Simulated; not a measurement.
# In3Bi2: properties of a relaxed candidate

Aim: for this structure of In3Bi2, compute bands, density of states and charges, tighten the relaxation and compute its phonons.

Program: an electronic-structure code. Level of theory: DFT PBE, scalar-relativistic, plane waves, PAW. These are calculated values, not measurements.

3 further runs of the same task are left out: 1 that didn't finish, 2 set aside as unsound or not needed.

**1. Starting point**

The structure is trigonal, space group P-3m1 (No. 164). Conventional cell: a = 3.507 Å, b = 3.507 Å, c = 13.874 Å, α = 90.00°, β = 90.00°, γ = 120.00°. In (site symmetry 3m) is surrounded by 9 In at 3.34 to 3.51 Å and 3 Bi at 3.42 Å. In (site symmetry -3m) has 12 In at 3.34 to 3.51 Å as nearest neighbours. Bi (site symmetry 3m) has 3 In at 3.42 Å and 9 Bi at 3.51 to 3.66 Å as nearest neighbours.

Coordinates:

```cif
data_structure
_symmetry_space_group_name_H-M 'P-3m1'
_symmetry_Int_Tables_number 164
_cell_length_a 3.5074
_cell_length_b 3.5074
_cell_length_c 13.8737
_cell_angle_alpha 90.000
_cell_angle_beta 90.000
_cell_angle_gamma 120.000
_cell_volume 147.80
loop_
_atom_site_label
_atom_site_type_symbol
_atom_site_symmetry_multiplicity
_atom_site_Wyckoff_symbol
_atom_site_fract_x
_atom_site_fract_y
_atom_site_fract_z
_atom_site_occupancy
In1 In 2 d 0.66667 0.33333 0.80889 1
In2 In 1 a 0.00000 0.00000 0.00000 1
Bi1 Bi 2 d 0.66667 0.33333 0.38998 1
```

The cell was relaxed beforehand at this level, from a generated guess; it needn't be the stable form of this composition. At a tolerance of 0.05 Å it has space group P-3m1 (No. 164); it has 29.56 Å³/atom, an uncorrected energy of +0.05 eV/atom over the elements.

**2. Bands, states and charges**

input.yaml reads:

```yaml
crystal:
  lattice:
    - [3.5073829045, -2.89e-08, 0.0]
    - [-1.7536914273, 3.0374827105, 0.0]
    - [0.0, 0.0, 13.8736926]
  atoms:
    - { symbol: In, position: [0.6666666667, 0.3333333333, 0.808893] }
    - { symbol: In, position: [0.0, 0.0, 0.0] }
    - { symbol: In, position: [0.3333333333, 0.6666666667, 0.191107] }
    - { symbol: Bi, position: [0.6666666667, 0.3333333333, 0.389979] }
    - { symbol: Bi, position: [0.3333333333, 0.6666666667, 0.610021] }
basis:
  ecutwfc: 420
kpoints:
  mp_grid: { grid: [12, 12, 4] }
  band_path:
    path:
      - [[0.0, 0.0, 0.0], [0.5, 0.0, 0.0], [0.33333333, 0.33333333, 0.0], [0.0, 0.0, 0.0], [0.0, 0.0, 0.5], [0.5, 0.0, 0.5], [0.33333333, 0.33333333, 0.5], [0.0, 0.0, 0.5]]
      - [[0.5, 0.0, 0.5], [0.5, 0.0, 0.0]]
      - [[0.33333333, 0.33333333, 0.5], [0.33333333, 0.33333333, 0.0]]
    npoints: 14
hamiltonian:
  xc: pbe
scf:
  occupations: { method: gaussian, width: 0.1 }
  n_extra_bands: 12
output:
  forces: true
  stress: true
  eigenvalues: true
  populations: true
  dos: { projected: true, de: 0.02, nscf_kmesh: { grid: [15, 15, 5] } }
  bader: true
  write_density: true
  write_potential: true
  elf: true
  volumetric_format: npy
```

Command:

```console
> dft run input.yaml --threads 1 --pin off --max-ram 3072MiB --backend cpu --events-out ev --progress --plain --runs-dir out
```

Log:

```text
Warning: RAYON_NUM_THREADS=1 ignored (pool sized by the plan → 1); use --threads N
scf.n_extra_bands = 12 over 35 filled bands (N_el = 69.0): the run solves 47 bands
Engine: dft, x86_64-unknown-linux-gnu
Pseudopotentials: kind: paw
Pseudopotential: In, paw, valence charge 13, recommended cutoff 420 eV (normal), In.paw
Pseudopotential: Bi, paw, valence charge 15, recommended cutoff 420 eV (normal), Bi.paw
Functional definition: PBE
  parameter kappa = 0.804
  parameter beta = 0.06672455060314922
  exchange = pbe_x(kappa = kappa, mu = beta*pi^2/3)
  correlation = pbe_c(beta = beta)
Crystal: 5 atoms, lattice volume = 147.805 Å³
Basis set: ecut = 420 eV, 2837 PW (Γ), exchange–correlation on 48×48×192 points (8 copies of the dense FFT grid, shifted against one another)
Bands: 47, of which v1, the nominal top of the filled ones, is band 35 counted from 1 (34 counted from 0)
Symmetry: 12 space group operations
Space group: P-3m1 (ITA 164), of the structure as read, at distance tolerance 5.3e-5 Å
k-points: 69 of 576
Non-local potential: In, projectors of the file, l = 0: 2, l = 1: 2, l = 2: 2, l = 3: 2
Non-local potential: Bi, projectors of the file, l = 0: 2, l = 1: 2, l = 2: 2, l = 3: 2
PAW form: soft (Blöchl's): semilocal exchange-correlation on the pseudo side does not see the compensation charge
PAW one-centre angular grid: In, 590 points (default); XC on 64 Gauss nodes
PAW one-centre angular grid: Bi, 590 points (default); XC on 64 Gauss nodes
Initial density: superposition of atomic densities (neutral atoms: chi_scale 0, normalization atom), corrected by the library's trained network
Initial wavefunctions: pseudopotential atomic-orbital guess
Functional: x = pbe(κ = 0.804, μ = 0.2195149727645171), c = pbe(β = 0.06672455060314922)
SCF iter   1: F=—  HF=-41586.378885 eV  |F-HF|=—  |Δ(HF+E_count)|=         —  Δρ=1.13e-3  dr2=1.88e-2  ethr=1.77e-3  ⟨swp⟩=8.8  Hψ=15730  notcnv=0  defer=89
preconditioner: auto → Kerker (q_TF=auto, 2.403 Å⁻¹)  [metal: Δε(μ)=0.007 eV  Ē_g=18.437 eV  σ=0.100 eV  W_gap=0.04  n_scr=40 (ndim 8)  ℏωp=25.4 eV  f_vac=0.000  D(μ)=2.81/eV (n_scr^D=8)]
SCF iter   2: F=—  HF=-41586.377048 eV  |F-HF|=—  |Δ(HF+E_count)|=   1.84e-3  Δρ=6.60e-4  dr2=8.56e-3  ethr=2.73e-5  ⟨swp⟩=1.4  Hψ=4408  notcnv=0  defer=97
SCF iter   3: F=—  HF=-41586.376938 eV  |F-HF|=—  |Δ(HF+E_count)|=   1.10e-4  Δρ=3.40e-4  dr2=5.09e-4  ethr=1.24e-5  ⟨swp⟩=1.2  Hψ=2884  notcnv=0  defer=97
SCF iter   4: F=—  HF=-41586.376878 eV  |F-HF|=—  |Δ(HF+E_count)|=   5.93e-5  Δρ=1.35e-4  dr2=2.30e-5  ethr=7.38e-7  ⟨swp⟩=1.2  Hψ=2919  notcnv=0  defer=97
SCF iter   5: F=—  HF=-41586.376907 eV  |F-HF|=—  |Δ(HF+E_count)|=   2.86e-5  Δρ=2.69e-5  dr2=2.51e-6  ethr=3.33e-8  ⟨swp⟩=2.0  Hψ=5208  notcnv=0  defer=97
SCF iter   6: F=—  HF=-41586.376907 eV  |F-HF|=—  |Δ(HF+E_count)|=   3.31e-8  Δρ=1.55e-5  dr2=4.72e-7  ethr=3.63e-9  ⟨swp⟩=2.0  Hψ=3123  notcnv=0  defer=97
SCF iter   7: F=-41586.376907 eV  HF=-41586.376907 eV  |F-HF|=1.68e-9  |Δ(HF+E_count)|=   1.25e-7  Δρ=2.15e-6  dr2=7.34e-9  ethr=1.45e-10  ⟨swp⟩=15.6  Hψ=25889  notcnv=0
SCF 1 converged in 7 iterations: F = -41586.376907 eV  dr2 = 7.34e-9
NSCF: frozen V_eff on 129 k-points
NSCF: frozen V_eff on 119 k-points
SCF converged after 7 iterations
Free energy (F): -41586.376907 eV
Harris-Foulkes:  -41586.376907 eV  (|F-HF|=1.68e-9)
Internal energy: -41586.362971 eV  (E = F + TS)
E sigma→0 (E₀):  -41586.369939 eV
Entropy (-TS):   -0.013936 eV (-2.787 meV/atom)
Fermi energy:    10.230863 eV
--- Per-component energies (eV) ---
  E_band       = -278.810436
  E_kinetic    = 1325.482196
  E_local      = -6199.809464  (includes V_loc(G=0)·N_el)
  E_nonlocal   = 2217.773910
  E_hartree    = 2216.141846
  E_xc         = -950.072808
  E_vxc        = -587.561247  (∫ρ·V_xc dr)
  E_paw        = -33781.332791  (= ΣΔE_a)
  E_vpaw       = -1466.977778  (= ΣTr[D̂ρ^β])
  E_aug_tail   = -0.000786  (compensation charges beyond the density's cutoff)
  E_ewald      = -6414.545074
  E_smearing   = -0.013936  (= −TS)
  E_closure    = 0.000000  (closes the sum)
  Σ components = -41586.376907   (vs F -41586.376907, Δ=0.00e0)
--- Forces (eV/Å), atoms counted from 1 ---
  atom   1  In    -0.00000000    -0.00000000    -0.00242332
  atom   2  In     0.00000000    -0.00000000     0.00000000
  atom   3  In     0.00000000     0.00000000     0.00242332
  atom   4  Bi     0.00000000    -0.00000000     0.00186824
  atom   5  Bi    -0.00000000     0.00000000    -0.00186824
  max |Σ_I F_I| component: 1.16e-17 eV/Å
--- Stress (GPa, compression-positive) ---
       -0.024832       0.000000       0.000000
        0.000000      -0.024832       0.000000
        0.000000       0.000000      -0.005243
  P = ⅓ Tr σ = -0.0183 GPa (-0.183 kbar)
--- Band table (eV; the first three rows and the last of 69) ---
  k-point 0: bands = ["-12.8046", "-12.8046", "-12.8018", "-12.8018", "-12.8006", "-12.7911", "-12.7221", "-12.7221", "-12.6941", "-12.6941", "-4.3740", "-4.3450", "-4.3390", "-4.3390", "-4.3171", "-4.3171", "-4.3018", "-4.3008", "-4.3008", "-4.2025", "-4.2025", "-4.1919", "-4.1919", "-4.0905", "-4.0905", "-2.7251", "-1.7531", "1.5946", "3.0323", "4.2713", "7.8172", "7.9029", "13.0877", "13.9338", "14.2547", "14.2547", "14.8468", "14.8468", "17.4449", "17.4449", "18.0027", "18.0597", "18.0597", "18.8160", "18.8992", "18.8992", "19.1515"]
  k-point 1: bands = ["-12.8046", "-12.8046", "-12.8018", "-12.8018", "-12.8006", "-12.7911", "-12.7221", "-12.7221", "-12.6941", "-12.6941", "-4.3732", "-4.3464", "-4.3390", "-4.3390", "-4.3171", "-4.3171", "-4.3012", "-4.3008", "-4.3008", "-4.2025", "-4.2025", "-4.1919", "-4.1919", "-4.0905", "-4.0905", "-2.7251", "-1.7537", "1.6347", "2.8531", "4.6022", "6.7750", "9.1070", "11.9241", "14.2545", "14.2545", "14.8472", "14.8472", "15.0987", "17.4451", "17.4451", "17.9877", "18.0521", "18.0521", "18.4245", "18.9162", "18.9162", "19.0142"]
  k-point 2: bands = ["-12.8046", "-12.8046", "-12.8018", "-12.8018", "-12.8006", "-12.7911", "-12.7221", "-12.7221", "-12.6941", "-12.6941", "-4.3723", "-4.3478", "-4.3390", "-4.3390", "-4.3171", "-4.3171", "-4.3008", "-4.3008", "-4.3007", "-4.2025", "-4.2025", "-4.1919", "-4.1919", "-4.0905", "-4.0905", "-2.7251", "-1.7542", "1.6812", "2.7024", "5.0140", "6.1675", "10.3266", "10.6283", "14.2543", "14.2543", "14.8476", "14.8476", "16.0894", "17.4454", "17.4454", "17.6011", "18.0448", "18.0448", "18.0473", "18.9332", "18.9332", "18.9891"]
  k-point 68: bands = ["-12.7814", "-12.7667", "-12.7667", "-12.7385", "-12.7385", "-12.7373", "-12.7299", "-12.7263", "-12.6917", "-12.6917", "-4.3933", "-4.3933", "-4.3682", "-4.2763", "-4.2705", "-4.2705", "-4.2317", "-4.2289", "-4.2289", "-4.2194", "-4.1664", "-4.1664", "-4.1107", "-4.1107", "-4.0848", "0.4615", "0.4615", "6.3394", "6.3394", "6.8289", "6.8719", "7.8675", "7.8675", "8.0426", "8.7517", "8.7517", "9.4387", "10.9814", "10.9814", "11.6232", "11.8568", "11.8568", "13.9048", "15.2214", "15.2214", "17.0815", "18.2998"]
--- Löwdin populations: 5 sites ---
  site symbol       q [e]
     0     In     13.0375
     1     In     12.9972
     2     In     13.0375
     3     Bi     14.8907
     4     Bi     14.8907
  spilling = 0.002122 (of n_electrons = 69.000000)
--- Bader charges: 5 sites ---
  site symbol  charge [e]  shift [e]
     0     In      0.0473     0.0000
     1     In      0.0039     0.0000
     2     In      0.0473     0.0000
     3     Bi     -0.0493     0.0000
     4     Bi     -0.0493     0.0000
  estimated error of the sums over rays = 2.5e-4 e
```

Wall time 3 min (1 thread of Intel Xeon Platinum 8259CL at 2.50GHz (Skylake/Cascade Lake), shared host); peak memory 0.85 GiB.

Site by site:

```csv
atom,Löwdin electrons,Bader charge (e),Bader volume (Å³)
In1,13.04,+0.05,27.7
In2,13.00,+0.00,28.2
In3,13.04,+0.05,27.7
Bi4,14.89,-0.05,32.0
Bi5,14.89,-0.05,32.0
```

From bands.tsv, the levels nearest the Fermi level at the path's corners, in eV from the Fermi level:

```tsv
point	band 32	band 33	band 34	band 35	band 36	band 37	band 38	band 39
Γ	-2.33	2.86	3.70	4.02	4.02	4.62	4.62	7.21
M	-2.79	-2.25	-1.75	-1.18	1.09	1.12	1.57	2.13
K	-2.54	-2.54	-2.43	-0.89	-0.89	-0.49	-0.23	-0.23
Γ	-2.33	2.86	3.70	4.02	4.02	4.62	4.62	7.21
A	0.10	0.40	4.02	4.02	4.62	4.62	5.86	7.21
L	-3.37	-2.60	-0.90	-0.67	0.05	1.00	1.13	2.10
H	-2.36	-2.36	-2.19	-1.48	-1.48	-0.79	0.75	0.75
A	0.10	0.40	4.02	4.02	4.62	4.62	5.86	7.21
L	-3.37	-2.60	-0.90	-0.67	0.05	1.00	1.13	2.10
M	-2.79	-2.25	-1.75	-1.18	1.09	1.12	1.57	2.13
H	-2.36	-2.36	-2.19	-1.48	-1.48	-0.79	0.75	0.75
K	-2.54	-2.54	-2.43	-0.89	-0.89	-0.49	-0.23	-0.23
```

Counts of states by energy window (eV from the Fermi level), total and by projection:

| from | to | total | In 5s | In 5p | Bi 6p |
| --- | --- | --- | --- | --- | --- |
| -8 | -7 | 0.56 | 0.29 | 0.22 | 0.03 |
| -7 | -6 | 0.87 | 0.42 | 0.36 | 0.06 |
| -6 | -5 | 1.37 | 0.63 | 0.45 | 0.24 |
| -5 | -4 | 2.03 | 0.82 | 0.45 | 0.69 |
| -4 | -3 | 2.22 | 0.57 | 0.48 | 1.08 |
| -3 | -2 | 2.34 | 0.50 | 0.55 | 1.17 |
| -2 | -1 | 2.55 | 0.35 | 0.99 | 1.09 |
| -1 | 0 | 2.77 | 0.45 | 0.94 | 1.25 |
| 0 | 1 | 2.86 | 0.39 | 1.02 | 1.32 |
| 1 | 2 | 3.31 | 0.37 | 1.24 | 1.53 |
| 2 | 3 | 3.09 | 0.28 | 1.38 | 1.23 |
| 3 | 4 | 3.27 | 0.21 | 1.93 | 0.84 |
| 4 | 5 | 2.82 | 0.17 | 1.89 | 0.44 |
| 5 | 6 | 2.48 | 0.10 | 1.58 | 0.21 |

Below -8 eV lie 54 or so more states.

Density in a lattice plane of the grid's cell (edges 3.51 and 13.87 Å, at 0.333 of the third edge), which holds In and Bi.

Ten even steps from ' ' (0.04 e/Å³) to '@' (12.14 e/Å³):
```
            
            
        --  
      ::@@::
        ..  
            
            
            
            
            
        ..  
      --**--
      ..--..
            
            
            
            
            
            
            
```
Columns run along the first of these edges and rows up along the second, over one cell in 6 and 20 even steps from the bottom left corner. Atoms in the plane (fractional): In at (0.67, 0.81), Bi at (0.67, 0.39).

ELF in the same plane.

Ten even steps from '0' (0.00) to '9' (0.44):
```
656555
555666
545626
555303
545666
565555
898545
898646
898434
444676
848999
858666
858959
545898
555565
565545
555424
565313
656434
565545
```
Columns run along the first of these edges and rows up along the second, over one cell in 6 and 20 even steps from the bottom left corner. Atoms in the plane (fractional): In at (0.67, 0.81), Bi at (0.67, 0.39).

Both are smooth fields of the valence electrons: close to the nuclei they are not physical.

[end of part 1 of 3]
